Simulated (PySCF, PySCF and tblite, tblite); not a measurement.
# C₆H₁₃B: a path driven as a shift of bonds, and NMR exchange, part 2 of 2

PySCF and tblite. Atoms count from 0. The steps go on from the part before.

## 10. Shieldings, start: PBE0/pcSseg-1

What the job is given:

```
{"job": {"kind": "nmr", "xc": "PBE0", "basis": "pcSseg-1", "pop": false}, "charge": 0, "multiplicity": 1}
C      1.315761     0.155068    -2.124720
C      1.257524     0.091181    -0.788565
C      2.014563     1.048840     0.083239
C      0.407102    -0.902040    -0.056354
B     -0.973608    -0.387015     0.529913
C     -1.680507    -1.241836     1.644253
C     -1.669517     0.899673    -0.036462
H      1.915562     0.914735    -2.633839
H      0.764922    -0.549932    -2.754227
H      1.326770     1.603270     0.745348
H      2.712291     0.506907     0.744275
H      2.590799     1.778083    -0.502991
H      0.094348    -1.721666    -0.735397
H      0.981387    -1.405389     0.743478
H     -1.368164    -0.786233     2.605189
H     -2.779687    -1.181961     1.626158
H     -1.366423    -2.296117     1.684644
H     -2.357275     1.385975     0.672395
H     -0.987746     1.640169    -0.478862
H     -2.303136     0.534749    -0.870233
```

Standard output:

```text
coarse grid: 15664 points
cycle   1  E = -260.8250019422  dE =  4.187e-01  |g| = 5.415e-01  |ddm| = 3.758e+00
cycle   2  E = -260.8184374996  dE =  6.564e-03  |g| = 5.698e-01  |ddm| = 1.014e+00
cycle   3  E = -260.9058727226  dE = -8.744e-02  |g| = 2.082e-02  |ddm| = 5.451e-01
cycle   4  E = -260.9058938267  dE = -2.110e-05  |g| = 1.956e-02  |ddm| = 4.123e-02
cycle   5  E = -260.9059832941  dE = -8.947e-05  |g| = 5.640e-03  |ddm| = 2.011e-02
cycle   6  E = -260.9059911179  dE = -7.824e-06  |g| = 1.176e-03  |ddm| = 5.682e-03
final grid: 148296 points
cycle   7  E = -260.9452526129  dE = -4.125e-05  |g| = 8.799e-03  |ddm| = 3.137e-02
cycle   8  E = -260.9452497957  dE =  2.817e-06  |g| = 9.461e-03  |ddm| = 1.587e-02
cycle   9  E = -260.9452732888  dE = -2.349e-05  |g| = 2.668e-04  |ddm| = 8.233e-03
cycle  10  E = -260.9452732953  dE = -6.540e-09  |g| = 2.132e-04  |ddm| = 4.774e-04
cycle  11  E = -260.9452733060  dE = -1.071e-08  |g| = 5.687e-05  |ddm| = 1.986e-04
cycle  12  E = -260.9452733068  dE = -7.797e-10  |g| = 1.503e-05  |ddm| = 6.321e-05
converged SCF energy = -260.9452733068

GIAO shielding tensors (ppm)
atom      isotropic    diamagn.    paramagn.     s11        s22        s33       span
  0 C       67.593     253.008    -185.415    -35.681    100.730    137.731    173.412
  1 C       29.123     260.966    -231.843    -96.285     21.480    162.172    258.457
  2 C      157.111     247.459     -90.349    140.127    146.473    184.732     44.604
  3 C      138.531     253.082    -114.552    116.236    133.821    165.535     49.299
  4 B       13.068     189.658    -176.590    -45.597    -35.344    120.146    165.743
  5 C      168.072     253.631     -85.558    149.764    169.849    184.604     34.840
  6 C      170.918     254.125     -83.207    151.528    176.629    184.597     33.069
  7 H       26.176      30.554      -4.378     23.021     25.210     30.296      7.275
  8 H       26.478      32.210      -5.732     23.028     25.296     31.110      8.082
  9 H       29.775      31.235      -1.460     26.067     29.774     33.484      7.417
 10 H       29.606      29.110       0.496     25.926     27.904     34.989      9.063
 11 H       29.524      29.686      -0.162     25.896     27.818     34.859      8.963
 12 H       29.397      33.220      -3.823     25.202     29.948     33.043      7.841
 13 H       28.942      33.205      -4.263     25.279     29.148     32.400      7.121
 14 H       30.786      30.084       0.701     27.588     28.914     35.855      8.267
 15 H       30.192      29.746       0.446     26.392     29.140     35.044      8.652
 16 H       30.333      30.811      -0.478     26.645     29.637     34.717      8.072
 17 H       30.327      30.716      -0.389     26.710     29.038     35.234      8.524
 18 H       30.007      33.123      -3.117     25.411     30.243     34.366      8.956
 19 H       30.976      30.787       0.189     26.729     29.519     36.681      9.952
```

Run time: 39 s. Hardware: 1 thread of Arm Neoverse N1, shared host; peak memory 0.86 GiB.

This run: HOMO -6.77 eV, LUMO -0.27 eV; dipole 0.68 D.

## 11. Shieldings, saddle of leg 1: PBE0/pcSseg-1

What the job is given:

```
{"job": {"kind": "nmr", "xc": "PBE0", "basis": "pcSseg-1", "pop": false}, "charge": 0, "multiplicity": 1}
C      0.474452     0.978582    -1.066679
C      1.111512    -0.127329    -0.454694
C      2.158354     0.103548     0.591362
C      0.446365    -1.368874    -0.519106
B     -0.611702     0.012119    -0.039273
C     -0.831075     0.376826     1.504790
C     -1.973743    -0.185091    -0.884963
H      0.821226     1.976312    -0.786913
H      0.049442     0.892722    -2.067745
H      2.098322    -0.628786     1.407793
H      3.138165    -0.015834     0.101018
H      2.112003     1.119140     1.006983
H     -0.002122    -1.718606    -1.449536
H      0.758801    -2.149056     0.179226
H      0.077471     0.516128     2.109551
H     -1.418283     1.306962     1.589669
H     -1.428034    -0.409119     1.997679
H     -2.571528     0.740352    -0.837281
H     -1.828537    -0.432463    -1.947405
H     -2.581090    -0.987534    -0.434476
```

Standard output:

```text
coarse grid: 15664 points
cycle   1  E = -260.8078842617  dE =  6.758e-01  |g| = 5.360e-01  |ddm| = 3.838e+00
cycle   2  E = -260.7736647974  dE =  3.422e-02  |g| = 6.528e-01  |ddm| = 1.235e+00
cycle   3  E = -260.8878833195  dE = -1.142e-01  |g| = 6.343e-02  |ddm| = 7.145e-01
cycle   4  E = -260.8887707788  dE = -8.875e-04  |g| = 2.674e-02  |ddm| = 8.917e-02
cycle   5  E = -260.8889553437  dE = -1.846e-04  |g| = 6.254e-03  |ddm| = 2.983e-02
cycle   6  E = -260.8889644830  dE = -9.139e-06  |g| = 1.068e-03  |ddm| = 7.525e-03
final grid: 148296 points
cycle   7  E = -260.9282434222  dE = -6.460e-05  |g| = 9.897e-03  |ddm| = 4.305e-02
cycle   8  E = -260.9282329855  dE =  1.044e-05  |g| = 1.179e-02  |ddm| = 2.217e-02
cycle   9  E = -260.9282699725  dE = -3.699e-05  |g| = 7.199e-04  |ddm| = 1.250e-02
cycle  10  E = -260.9282700844  dE = -1.119e-07  |g| = 2.257e-04  |ddm| = 8.764e-04
cycle  11  E = -260.9282700958  dE = -1.146e-08  |g| = 6.578e-05  |ddm| = 2.152e-04
cycle  12  E = -260.9282700968  dE = -9.611e-10  |g| = 2.226e-05  |ddm| = 8.373e-05
converged SCF energy = -260.9282700968

GIAO shielding tensors (ppm)
atom      isotropic    diamagn.    paramagn.     s11        s22        s33       span
  0 C      115.935     256.722    -140.787     69.193    123.322    155.291     86.098
  1 C       34.763     261.175    -226.412    -53.307    -13.150    170.745    224.051
  2 C      152.766     248.876     -96.110    132.695    145.024    180.579     47.884
  3 C      111.501     256.860    -145.358     60.339    119.370    154.795     94.455
  4 B      138.881     189.296     -50.415    107.423    123.490    185.730     78.307
  5 C      184.235     249.756     -65.521    178.043    181.766    192.895     14.852
  6 C      169.987     248.694     -78.707    145.997    174.094    189.871     43.875
  7 H       28.410      33.099      -4.689     25.110     26.724     33.396      8.285
  8 H       28.710      32.948      -4.239     23.517     27.315     35.297     11.780
  9 H       29.706      30.896      -1.191     26.320     27.936     34.861      8.541
 10 H       28.938      27.603       1.336     25.477     25.859     35.478     10.001
 11 H       29.705      30.930      -1.225     26.337     27.999     34.780      8.443
 12 H       28.519      33.000      -4.480     23.356     27.200     35.003     11.647
 13 H       28.224      33.069      -4.845     25.028     26.499     33.144      8.116
 14 H       31.951      32.635      -0.684     26.120     32.272     37.463     11.344
 15 H       31.591      31.077       0.514     27.255     28.642     38.875     11.620
 16 H       31.588      31.111       0.476     27.259     28.663     38.841     11.583
 17 H       30.205      30.524      -0.319     26.198     27.829     36.587     10.390
 18 H       31.801      31.915      -0.114     27.368     29.229     38.805     11.437
 19 H       30.194      30.563      -0.370     26.217     27.820     36.543     10.326
```

It took 37 s on 1 thread of Arm Neoverse N1, shared host; peak memory 0.87 GiB.

In short: HOMO -7.05 eV, LUMO -0.29 eV; dipole 1.94 D.

## 12. The path in numbers

What the job is given:

```
{"job": {"smiles": "C=C(C)CB(C)C", "charge": 0, "mult": 1, "motion": "shift", "what": "1,3-shift of an allyl metalloid", "atoms": [4, 3, 0], "drives": [{"terms": [["d", [4, 3], 1], ["d", [4, 0], -1]], "neg": true, "n": 14}], "study": "path", "level": {"kind": "nmr", "xc": "PBE0", "basis": "pcSseg-1"}, "fields": [90, 250, 300], "first": 4, "seed": 404, "refine": {"xc": "PBE0", "basis": "def2-SVP"}, "kind": "path"}, "charge": 0, "multiplicity": 1}
C      1.338985     0.210672    -2.098449
C      1.250347     0.092781    -0.783218
C      1.979501     1.008813     0.153080
C      0.395074    -0.939572    -0.108961
B     -0.975991    -0.404192     0.489512
C     -1.630186    -1.172596     1.701958
C     -1.707107     0.842888    -0.135170
H      1.941390     0.972999    -2.564125
H      0.810947    -0.448919    -2.766663
H      1.271827     1.489942     0.827555
H      2.683059     0.441713     0.762697
H      2.528900     1.773930    -0.389693
H      0.126630    -1.709621    -0.839540
H      0.985886    -1.444519     0.660075
H     -1.242895    -0.748197     2.629541
H     -2.712272    -1.072545     1.747679
H     -1.384456    -2.232190     1.727172
H     -2.185856     1.470220     0.614719
H     -1.067823     1.470539    -0.751191
H     -2.510993     0.484316    -0.779738
```

Standard output:

```text
stationary points (kcal/mol above the start)
  n  kind          group   xTB      DFT    lowest mode
  0  minimum      C1       0.00     0.00      30.6
  1  saddle       C1      10.93    10.10    -173.2
  2  minimum      C1       0.01     0.00      31.3

GFN2-xTB energies: T/K, barrier G, reaction G (kcal/mol), k forward, k back (1/s)
 150.00    12.35    -0.04   6.36e-06   5.52e-06
 200.00    12.62    -0.05      0.135      0.118
 250.00    12.90    -0.06       54.8       48.5
 298.15    13.18    -0.07   2.73e+03   2.44e+03
 350.00    13.47    -0.07   5.63e+04   5.07e+04
 400.00    13.76    -0.08   5.04e+05   4.58e+05
 500.00    14.34    -0.08   1.13e+07   1.04e+07

PBE0-D3(BJ)/def2-SVP energies: T/K, barrier G, reaction G (kcal/mol), k forward, k back (1/s)
 150.00     9.54    -0.05     0.0788     0.0657
 200.00     9.81    -0.06        158        134
 250.00    10.09    -0.07   1.57e+04   1.35e+04
 298.15    10.37    -0.08   3.13e+05   2.74e+05
 350.00    10.66    -0.08    3.2e+06   2.83e+06
 400.00    10.95    -0.09   1.73e+07   1.55e+07
 500.00    11.53    -0.09    1.9e+08   1.74e+08

PBE0/pcSseg-1 + D3(BJ) energies: T/K, barrier G, reaction G (kcal/mol), k forward, k back (1/s)
 150.00    11.53    -0.05   0.000101    8.4e-05
 200.00    11.80    -0.06       1.07      0.908
 250.00    12.08    -0.07        288        249
 298.15    12.35    -0.08    1.1e+04   9.59e+03
 350.00    12.65    -0.08   1.84e+05   1.63e+05
 400.00    12.94    -0.09   1.42e+06   1.27e+06
 500.00    13.51    -0.09   2.58e+07   2.35e+07
```

Hardware: 1 thread of Arm Neoverse N1, shared host.

Barriers by level (kcal/mol; entropies in cal/(mol K)). Zero-point and thermal terms come from xTB in every row. ΔG‡ leaves symmetry out; the rate counts equivalent paths (a factor of 2); effective ΔG‡, where given, is the barrier that would give that rate by Eyring's equation alone:

| level | ΔE‡ | with zero-point | ΔH‡ | ΔS‡ | ΔG‡ (298 K) | ΔE of reaction | k at 298 K (1/s) | effective ΔG‡ |
| --- | --- | --- | --- | --- | --- | --- | --- | --- |
| GFN2-xTB | 10.93 | 11.73 | 10.78 | -8.0 | 13.18 | 0.01 | 2.7e+03 | 12.77 |
| PBE0-D3(BJ)/def2-SVP | 8.12 | 8.92 | 7.97 | -8.0 | 10.37 | 0.00 | 3.1e+05 | 9.96 |
| PBE0/pcSseg-1 + D3(BJ) | 10.10 | 10.90 | 9.96 | -8.0 | 12.35 | 0.00 | 1.1e+04 | 11.94 |

Sites that the driver pairs across this motion, and where their lines would merge (no couplings; faster rotations or exchange between molecules can average them sooner):

| nucleus | sites: shielding (ppm) | proton frequency (MHz) | spread (Hz) | coalescence (K) | lines at 298 K |
| --- | --- | --- | --- | --- | --- |
| 13C | C0: 67.6; C3: 138.5 | 90 | 1606 | 282 | 1 |
| 13C | C0: 67.6; C3: 138.5 | 250 | 4460 | 297 | 1 |
| 13C | C0: 67.6; C3: 138.5 | 300 | 5352 | 300 | 2 |
| 1H | H8: 26.48; H12: 29.40 | 90 | 263 | 258 | 1 |
| 1H | H8: 26.48; H12: 29.40 | 250 | 730 | 271 | 1 |
| 1H | H8: 26.48; H12: 29.40 | 300 | 876 | 273 | 1 |
| 1H | H7: 26.18; H13: 28.94 | 90 | 249 | 258 | 1 |
| 1H | H7: 26.18; H13: 28.94 | 250 | 692 | 270 | 1 |
| 1H | H7: 26.18; H13: 28.94 | 300 | 830 | 272 | 1 |

## 13. What came out

What follows sums up all 2 parts.

```
                               quantity                               value
       barrier (PBE0/pcSseg-1 + D3(BJ))  ΔE‡ 10.1, ΔG‡(298 K) 12.3 kcal/mol
                     barrier (GFN2-xTB)                   ΔE‡ 10.9 kcal/mol
                          rate at 298 K                         1.1e+04 s⁻¹
                        end of the path   the start, renumbered or mirrored
                  coalescence of 13C C0                    300 K at 300 MHz
stages that failed or stayed incomplete                                   1
```

DFT puts the top 10.1 kcal/mol above the start (xTB: 10.9); the rate from the DFT barrier is 1.1e+04 s⁻¹ at 298 K. An error of 1.4 kcal/mol changes that rate tenfold. The 13C lines of C0 and its partners, 5352 Hz apart at 300 MHz, merge at 300 K, so by this path alone the exchange at 298 K is intermediate, with broad lines, for them; other paths were not followed. It was not proven that each saddle links the two ends.
